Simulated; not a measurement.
# BH6N3: molecular dynamics

The plan is to follow the molecule's vibrations and see whether its bonds hold. The start is relaxed first. Runs: 150 steps of 1 fs at constant energy, with velocities drawn for 1000 K; 40 steps of 2 fs under a Langevin thermostat at 700 K. SMILES of the start: NB(N)N.

All numbers below are computed with an electronic-structure code (RKS BLYP-D4/def2-SVP).

## (1) Starting point

Bond lengths: B1–N2 1.550 Å, N2–H3 1.060 Å, N2–H4 1.060 Å, B1–N5 1.550 Å, N5–H6 1.060 Å, N5–H7 1.060 Å, B1–N8 1.550 Å, N8–H9 1.060 Å, N8–H10 1.060 Å. Angles: B1–N2–H3 120.0°, B1–N2–H4 120.0°, H3–N2–H4 120.0°, N2–B1–N5 120.0°, N2–B1–N8 120.0°, N5–B1–N8 120.0°, B1–N5–H6 120.0°, B1–N5–H7 120.0°, H6–N5–H7 120.0°, B1–N8–H9 120.0°, B1–N8–H10 120.0°, H9–N8–H10 120.0°.

Coordinates:

```xyz
10

B     0.0000    0.0000    0.0000
N     0.0000    0.0000    1.5500
H    -0.8770   -0.2713    2.0800
H     0.8770    0.2713    2.0800
N     1.3423    0.0000   -0.7750
H     1.8089   -0.9179   -1.0268
H     1.7937    0.9179   -1.0532
N    -1.3423    0.0000   -0.7750
H    -2.0112   -0.8164   -0.6764
H    -1.5914    0.8164   -1.4036
```

## (2) Preparing the start

Contents of input.yaml:

```yaml
crystal:
  periodic: [false, false, false]
  atoms:
    - { symbol: B, position_ang: [0.0, 0.0, 0.0] }
    - { symbol: "N", position_ang: [0.0, 0.0, 1.55] }
    - { symbol: H, position_ang: [-0.877, -0.2713, 2.08] }
    - { symbol: H, position_ang: [0.877, 0.2713, 2.08] }
    - { symbol: "N", position_ang: [1.3423, 0.0, -0.775] }
    - { symbol: H, position_ang: [1.8089, -0.9179, -1.0268] }
    - { symbol: H, position_ang: [1.7937, 0.9179, -1.0532] }
    - { symbol: "N", position_ang: [-1.3423, 0.0, -0.775] }
    - { symbol: H, position_ang: [-2.0112, -0.8164, -0.6764] }
    - { symbol: H, position_ang: [-1.5914, 0.8164, -1.4036] }
basis:
  gaussian: { orbitals: def2-SVP }
hamiltonian:
  xc: blyp
  dispersion: d4
relax:
  f_tol: 0.02
  max_steps: 40
```

Started as:

```bash
> dft run input.yaml --threads 1 --pin off --max-ram 2048MiB --backend cpu --events-out ev --progress --plain --runs-dir out
```

Output, cut to the lines that bear on the results:

```text
Warning: RAYON_NUM_THREADS=1 ignored (pool sized by the plan → 1); use --threads N
[...]
Functional definition: BLYP
[...]
1018 factors; their error is unknown
[...]
mean field -5239.32990794 eV, -192.5418227713 hartree, gradient 5.1e-5 eV, S^2 0.000000; 0 other end points of the search recorded, 0 dependent functions left out
[...]
reference -5239.33025028 eV, -192.5418353520 hartree; 16, 16 occupied and 70, 70 virtual orbitals, 1018 factors
relax step   1: F+E_penalty+E_count = -5239.63606106 eV  Δ(F+E_penalty+E_count) = +0.000e0 eV  max|allowed force component| = 2.571e0 eV/Å  Δτ_max = 0.0000 Å  (26 SCF iters, accepted)
[...]
relax step   4: F+E_penalty+E_count = -5241.09019479 eV  Δ(F+E_penalty+E_count) = -2.114e-1 eV  max|allowed force component| = 7.438e-1 eV/Å  Δτ_max = 0.2000 Å  (29 SCF iters, accepted)
[...]
relax step   7: F+E_penalty+E_count = -5241.47863899 eV  Δ(F+E_penalty+E_count) = -9.874e-2 eV  max|allowed force component| = 3.513e-1 eV/Å  Δτ_max = 0.2000 Å  (28 SCF iters, accepted)
[...]
relax step  10: F+E_penalty+E_count = -5241.55789747 eV  Δ(F+E_penalty+E_count) = -7.848e-4 eV  max|allowed force component| = 1.037e-1 eV/Å  Δτ_max = 0.0602 Å  (27 SCF iters, accepted)
[...]
relax step  11: F+E_penalty+E_count = -5241.55913207 eV  Δ(F+E_penalty+E_count) = -1.235e-3 eV  max|allowed force component| = 7.216e-2 eV/Å  Δτ_max = 0.0304 Å  (28 SCF iters, accepted)
[...]
relax step  12: F+E_penalty+E_count = -5241.55961758 eV  Δ(F+E_penalty+E_count) = -4.855e-4 eV  max|allowed force component| = 1.006e-2 eV/Å  Δτ_max = 0.0222 Å  (28 SCF iters, accepted)
1018 factors; their error is unknown
[...]
mean field -5241.23447902 eV, -192.6118144677 hartree, gradient 2.2e-5 eV, S^2 0.000000; 1 other end points of the search recorded, 0 dependent functions left out
[...]
reference -5241.23479958 eV, -192.6118262480 hartree; 16, 16 occupied and 70, 70 virtual orbitals, 1018 factors
Total energy: -5241.55993814 eV, -192.6237748697 hartree
Atom 0 at     0.008321    -0.010630     0.003157 Å, force    -0.008233    -0.000076    -0.003836 eV/Å
Atom 1 at    -0.013005     0.180271     1.435477 Å, force     0.001160     0.005035     0.000026 eV/Å
Atom 2 at    -0.858702    -0.002455     1.975357 Å, force     0.000514    -0.002538     0.003261 eV/Å
Atom 3 at     0.827170     0.015497     1.990444 Å, force    -0.002774     0.000922    -0.000515 eV/Å
Atom 4 at     1.265147     0.047637    -0.702756 Å, force     0.010063    -0.003237     0.001490 eV/Å
Atom 5 at     1.311205     0.027615    -1.720580 Å, force     0.001030     0.003798    -0.002504 eV/Å
Atom 6 at     2.082983     0.494426    -0.289823 Å, force     0.000828    -0.002186    -0.001200 eV/Å
Atom 7 at    -1.212203    -0.274660    -0.714027 Å, force    -0.003915    -0.003302     0.002953 eV/Å
Atom 8 at    -2.119946    -0.316005    -0.253785 Å, force     0.001031    -0.000850    -0.001477 eV/Å
Atom 9 at    -1.290970    -0.161696    -1.723465 Å, force     0.000297     0.002434     0.001801 eV/Å
Dipole moment:    -0.045369     0.041816    -0.028307 e Å
```

Run time: 28 s. Hardware: 1 thread of Arm Neoverse V2, shared host; peak memory 0.11 GiB.

The steps of the relaxation:

```csv
step,energy from step 1 (eV),largest force component (eV/Å)
1,0.0000,2.5708
2,-0.8713,1.0920
3,-1.2428,0.8897
4,-1.4541,0.7438
5,-1.6115,0.7205
6,-1.7438,0.5792
7,-1.8426,0.3513
8,-1.9041,0.2109
9,-1.9211,0.1156
10,-1.9218,0.1037
11,-1.9231,0.0722
12,-1.9236,0.0101
```

Step 1 is the start.

After: Bond lengths: B1–N2 1.445 Å, N2–H3 1.020 Å, N2–H4 1.020 Å, B1–N5 1.443 Å, N5–H6 1.019 Å, N5–H7 1.019 Å, B1–N8 1.440 Å, N8–H9 1.019 Å, N8–H10 1.019 Å. Angles: B1–N2–H3 120.9°, B1–N2–H4 120.4°, H3–N2–H4 111.5°, N2–B1–N5 119.5°, N2–B1–N8 120.4°, N5–B1–N8 120.1°, B1–N5–H6 121.8°, B1–N5–H7 121.2°, H6–N5–H7 112.1°, B1–N8–H9 122.5°, B1–N8–H10 122.6°, H9–N8–H10 112.5°.

## (3) Run 1

150 steps of 1 fs at constant energy, with velocities drawn for 1000 K, from the relaxed start.

Contents of input.yaml:

```yaml
crystal:
  periodic: [false, false, false]
  atoms:
    - { symbol: B, position_ang: [0.008321, -0.01063, 0.003157] }
    - { symbol: "N", position_ang: [-0.013005, 0.180271, 1.435477] }
    - { symbol: H, position_ang: [-0.858702, -0.002455, 1.975357] }
    - { symbol: H, position_ang: [0.82717, 0.015497, 1.990444] }
    - { symbol: "N", position_ang: [1.265147, 0.047637, -0.702756] }
    - { symbol: H, position_ang: [1.311205, 0.027615, -1.72058] }
    - { symbol: H, position_ang: [2.082983, 0.494426, -0.289823] }
    - { symbol: "N", position_ang: [-1.212203, -0.27466, -0.714027] }
    - { symbol: H, position_ang: [-2.119946, -0.316005, -0.253785] }
    - { symbol: H, position_ang: [-1.29097, -0.161696, -1.723465] }
basis:
  gaussian: { orbitals: def2-SVP }
hamiltonian:
  xc: blyp
  dispersion: d4
md:
  timestep: 1.0
  n_steps: 150
  ensemble: nve
  temperature: 1000.0
  initial_velocities: maxwell_boltzmann
  seed: 852453
```

Started as:

```bash
> dft run input.yaml --threads 1 --pin off --max-ram 2048MiB --backend cpu --events-out ev --progress --plain --runs-dir out
```

Output, cut to the lines that bear on the results:

```text
Warning: RAYON_NUM_THREADS=1 ignored (pool sized by the plan → 1); use --threads N
[...]
[... 1 set-up line as earlier in the session ...]
[...]
1018 factors; their error is unknown
[...]
mean field -5241.23446981 eV, -192.6118141292 hartree, gradient 3.2e-5 eV, S^2 0.000000; 0 other end points of the search recorded, 0 dependent functions left out
[...]
reference -5241.23479069 eV, -192.6118259214 hartree; 16, 16 occupied and 70, 70 virtual orbitals, 1018 factors
md step     0: t =     0.00 fs  T =  1000.0 K  F+E_penalty+E_count = -5241.55960839 eV  E_kin = 1.034080 eV  conserved = -5240.52552839 eV  (26 SCF iters)
[...]
md step    19: t =    19.00 fs  T =   618.8 K  F+E_penalty+E_count = -5241.16226785 eV  E_kin = 0.639934 eV  conserved = -5240.52233365 eV  (31 SCF iters, 5 dispersion substeps)
[...]
md step    38: t =    38.00 fs  T =   626.0 K  F+E_penalty+E_count = -5241.16904003 eV  E_kin = 0.647290 eV  conserved = -5240.52175038 eV  (30 SCF iters, 5 dispersion substeps)
[...]
md step    57: t =    57.00 fs  T =   711.0 K  F+E_penalty+E_count = -5241.25832338 eV  E_kin = 0.735186 eV  conserved = -5240.52313694 eV  (31 SCF iters, 5 dispersion substeps)
[...]
md step    74: t =    74.00 fs  T =   339.0 K  F+E_penalty+E_count = -5240.84171067 eV  E_kin = 0.350599 eV  conserved = -5240.49111157 eV  (30 SCF iters, 5 dispersion substeps)
md step    75: t =    75.00 fs  T =   477.4 K  F+E_penalty+E_count = -5240.99742307 eV  E_kin = 0.493680 eV  conserved = -5240.50374297 eV  (27 SCF iters, 5 dispersion substeps)
```

## (4) More of the same log: dynamics from the start

The log, continued, cut to the lines that bear on the results:

```text
md step    76: t =    76.00 fs  T =   630.5 K  F+E_penalty+E_count = -5241.16993429 eV  E_kin = 0.651988 eV  conserved = -5240.51794590 eV  (31 SCF iters, 5 dispersion substeps)
[...]
md step    94: t =    94.00 fs  T =   567.9 K  F+E_penalty+E_count = -5241.08887768 eV  E_kin = 0.587277 eV  conserved = -5240.50160040 eV  (31 SCF iters, 5 dispersion substeps)
[...]
md step   112: t =   112.00 fs  T =   231.7 K  F+E_penalty+E_count = -5240.73018715 eV  E_kin = 0.239565 eV  conserved = -5240.49062240 eV  (31 SCF iters, 5 dispersion substeps)
[...]
md step   130: t =   130.00 fs  T =   661.5 K  F+E_penalty+E_count = -5241.18565278 eV  E_kin = 0.684035 eV  conserved = -5240.50161786 eV  (30 SCF iters, 5 dispersion substeps)
[...]
Atom 0 at    -0.049711     0.002005     0.041186 Å, force     0.496027     0.148666     0.639334 eV/Å
Atom 1 at     0.053000     0.196301     1.529109 Å, force    -0.068095     0.871232    -3.300272 eV/Å
Atom 2 at    -0.577710    -0.280515     2.097713 Å, force    -1.922653    -1.098149     1.327259 eV/Å
Atom 3 at     0.957123     0.012681     1.903443 Å, force     1.342817     0.014705     0.340852 eV/Å
Atom 4 at     1.178046    -0.008556    -0.731451 Å, force     2.697417     1.557896     0.363960 eV/Å
Atom 5 at     1.252298     0.518672    -1.648439 Å, force    -0.466270    -0.764687     1.103911 eV/Å
Atom 6 at     2.028626     0.333941    -0.159273 Å, force    -1.313690    -0.768300    -1.030821 eV/Å
Atom 7 at    -1.184453    -0.217378    -0.805197 Å, force    -2.196200    -0.749825    -0.574759 eV/Å
Atom 8 at    -2.236630    -0.155866    -0.540748 Å, force     2.342951    -0.371191    -0.636548 eV/Å
Atom 9 at    -0.942090    -0.744919    -1.717842 Å, force    -0.912304     1.159652     1.767083 eV/Å
Dipole moment:    -0.028351    -0.085088    -0.014525 e Å
```

It took 5.5 min on 1 thread of Arm Neoverse V2, shared host; peak memory 0.11 GiB.

## (5) Frames and traces

One step in 11; energies are changes from step 0:

```csv
time (fs),T (K),potential energy change (meV/atom),total energy change (meV/atom)
0.0,1000,0.0,0.00
11.0,584,46.1,3.10
22.0,423,61.8,2.18
33.0,593,42.9,0.88
44.0,615,42.1,2.31
55.0,499,55.3,3.43
66.0,629,39.3,0.98
77.0,613,40.9,0.95
88.0,640,40.5,3.28
99.0,570,46.4,1.84
110.0,508,52.0,1.16
121.0,409,64.3,3.18
132.0,528,51.4,2.62
143.0,633,39.2,1.20
150.0,394,66.0,3.31
```

time (fs), T (K) and a bar:
```
      0.0       1000 ##############################
      7.0        492 ############
     13.0        604 ################
     20.0        510 #############
     26.0        158 
     33.0        593 ################
     39.0        556 ##############
     46.0        564 ##############
     52.0        792 #######################
     59.0        409 #########
     65.0        490 ############
     72.0        497 ############
     78.0        463 ###########
     85.0        727 ####################
     91.0        710 ####################
     98.0        509 #############
    104.0        504 ############
    111.0        332 ######
    117.0        377 ########
    124.0        706 ####################
    130.0        661 ##################
    137.0        695 ###################
    143.0        633 #################
    150.0        394 ########
```

Maxima of the velocity power spectrum (cm⁻¹, relative height; resolution about 440 cm⁻¹): 390 (100), 1500 (25), 3500 (57).

## (6) Frames from the trajectory

Extended XYZ, with forces in eV/Å:

```xyz
10
time_fs=19.0 T=619 dE=0.3973
B     0.054    0.011   -0.070   -0.062   -0.033    1.586
N    -0.107    0.163    1.399    0.774    0.231   -0.206
H    -0.554   -0.612    1.880   -0.348   -0.129    0.133
H     0.567    0.607    2.024    0.303   -0.119   -0.219
N     1.341    0.104   -0.726   -0.729    0.035    0.891
H     1.397   -0.011   -1.722    0.186   -0.132   -0.759
H     2.124   -0.324   -0.222   -0.013    0.229   -0.176
N    -1.235   -0.302   -0.617   -0.573    0.428   -1.716
H    -2.015    0.118   -0.115   -0.038   -0.018    0.537
H    -1.480   -0.113   -1.601    0.502   -0.491   -0.069
10
time_fs=38.0 T=626 dE=0.3906
B     0.014   -0.030   -0.021    0.836    0.402    0.436
N    -0.071    0.164    1.423    0.814    0.417   -0.400
H    -0.440   -0.594    1.983   -0.372   -0.204    0.276
H     0.782    0.548    1.843   -0.070   -0.120    0.146
N     1.318    0.134   -0.701   -0.905   -0.593    0.792
H     1.273    0.082   -1.714    0.199   -0.085   -0.422
H     2.050   -0.490   -0.325   -0.030    0.385   -0.227
N    -1.222   -0.262   -0.669   -1.549   -0.360   -1.635
H    -2.101    0.189   -0.433   -0.028    0.262    1.089
H    -1.466   -0.625   -1.600    1.105   -0.103   -0.055
10
time_fs=56.0 T=621 dE=0.4099
B    -0.045   -0.035    0.058    1.585    0.328   -0.883
N     0.061    0.171    1.478   -1.445    0.092   -1.856
H    -0.705   -0.083    2.046   -1.141   -0.418    1.155
H     0.925    0.155    1.950    1.500    0.091    0.731
N     1.195    0.062   -0.692    1.113   -0.073    0.075
H     1.208    0.277   -1.703    0.058   -0.170    0.643
H     2.140    0.109   -0.236   -1.073    0.011   -0.617
N    -1.192   -0.203   -0.812   -3.068   -1.281    0.017
H    -2.210   -0.283   -0.451    1.986    0.349   -0.282
H    -1.169   -0.919   -1.595    0.486    1.071    1.017
10
time_fs=75.0 T=477 dE=0.5622
B    -0.037    0.018    0.040    0.597   -0.469    0.100
N     0.026    0.122    1.484    0.070   -0.364   -2.269
H    -0.686    0.405    2.098   -1.435    0.367    0.995
H     0.916    0.046    1.918    1.108    0.028    0.590
N     1.244   -0.029   -0.705    0.174    1.973    0.254
H     1.035    0.244   -1.693    0.405   -0.338    0.484
H     1.826    0.786   -0.339   -0.269   -1.146   -0.508
N    -1.217   -0.163   -0.786   -0.789   -2.085   -0.262
H    -1.961   -0.808   -0.321    1.285    1.282   -1.151
H    -0.879   -0.606   -1.723   -1.145    0.752    1.767
10
time_fs=94.0 T=568 dE=0.4707
B     0.060   -0.005   -0.030   -2.021   -0.075    1.431
N    -0.047    0.080    1.423    0.933   -0.569   -1.329
H    -0.865    0.488    1.799   -1.318    0.605    0.598
H     0.751    0.265    1.997    0.845    0.048    0.562
N     1.300    0.054   -0.699    2.032    0.362   -1.693
H     1.396   -0.365   -1.649   -0.197    0.413    0.719
H     2.161    0.637   -0.496   -1.407   -0.838    0.130
N    -1.256   -0.211   -0.668   -0.140   -0.115   -1.000
H    -2.034   -0.767   -0.166    1.421    1.298   -1.331
H    -1.406    0.166   -1.667   -0.148   -1.131    1.913
10
time_fs=112.0 T=232 dE=0.8294
B     0.067   -0.035   -0.026   -1.574   -0.008   -0.286
N    -0.068    0.092    1.410    1.385   -0.834   -2.135
H    -0.925    0.373    1.778   -2.006    0.641    0.915
H     0.673    0.250    2.034    1.529    0.218    1.202
N     1.307    0.142   -0.783    1.967   -1.560    1.573
H     1.636   -0.676   -1.378   -0.965    1.006    0.306
H     2.065    0.093   -0.014   -0.792    0.561   -1.274
N    -1.252   -0.267   -0.666    0.058    0.801    0.535
H    -1.952   -0.304    0.170    0.672    0.403   -2.471
H    -1.435    0.394   -1.498   -0.274   -1.227    1.634
10
time_fs=131.0 T=507 dE=0.5438
B    -0.005    0.012    0.040   -0.091   -0.602   -2.167
N     0.014    0.136    1.421    0.379    0.444   -0.632
H    -0.780    0.076    1.968   -2.153   -0.141    1.623
H     0.862    0.071    1.913    1.452   -0.061    1.004
N     1.250    0.101   -0.682    1.912   -0.674   -1.790
H     1.316   -0.318   -1.653   -0.446    0.591    1.152
H     2.267    0.108   -0.362   -1.875    0.107    0.215
N    -1.240   -0.286   -0.739   -0.304    1.003    0.036
H    -2.178   -0.065   -0.230    1.851   -0.326   -1.589
H    -1.164   -0.025   -1.788   -0.725   -0.341    2.149
10
time_fs=150.0 T=394 dE=0.6596
B    -0.050    0.002    0.041    0.496    0.149    0.639
N     0.053    0.196    1.529   -0.068    0.871   -3.300
H    -0.578   -0.281    2.098   -1.923   -1.098    1.327
H     0.957    0.013    1.903    1.343    0.015    0.341
N     1.178   -0.009   -0.732    2.697    1.558    0.364
H     1.252    0.519   -1.648   -0.466   -0.765    1.104
H     2.029    0.334   -0.159   -1.314   -0.768   -1.031
N    -1.185   -0.217   -0.805   -2.196   -0.750   -0.575
H    -2.237   -0.156   -0.541    2.343   -0.371   -0.636
H    -0.942   -0.745   -1.718   -0.912    1.160    1.767
```

On run 1: The temperature starts at 1000 K and averages 568 K in the second half, where it ranges from 232 to 862 K. About half is expected from a start at a minimum: kinetic energy passes into potential energy until both shares match. The total energy strays from its start by at most 3.94 meV/atom, 6.9 % of the mean kinetic energy, which is poor: the step of 1 fs is too long for the fastest motion. The bonding pattern survives the run.

(Part 1 of 2 ends here.)
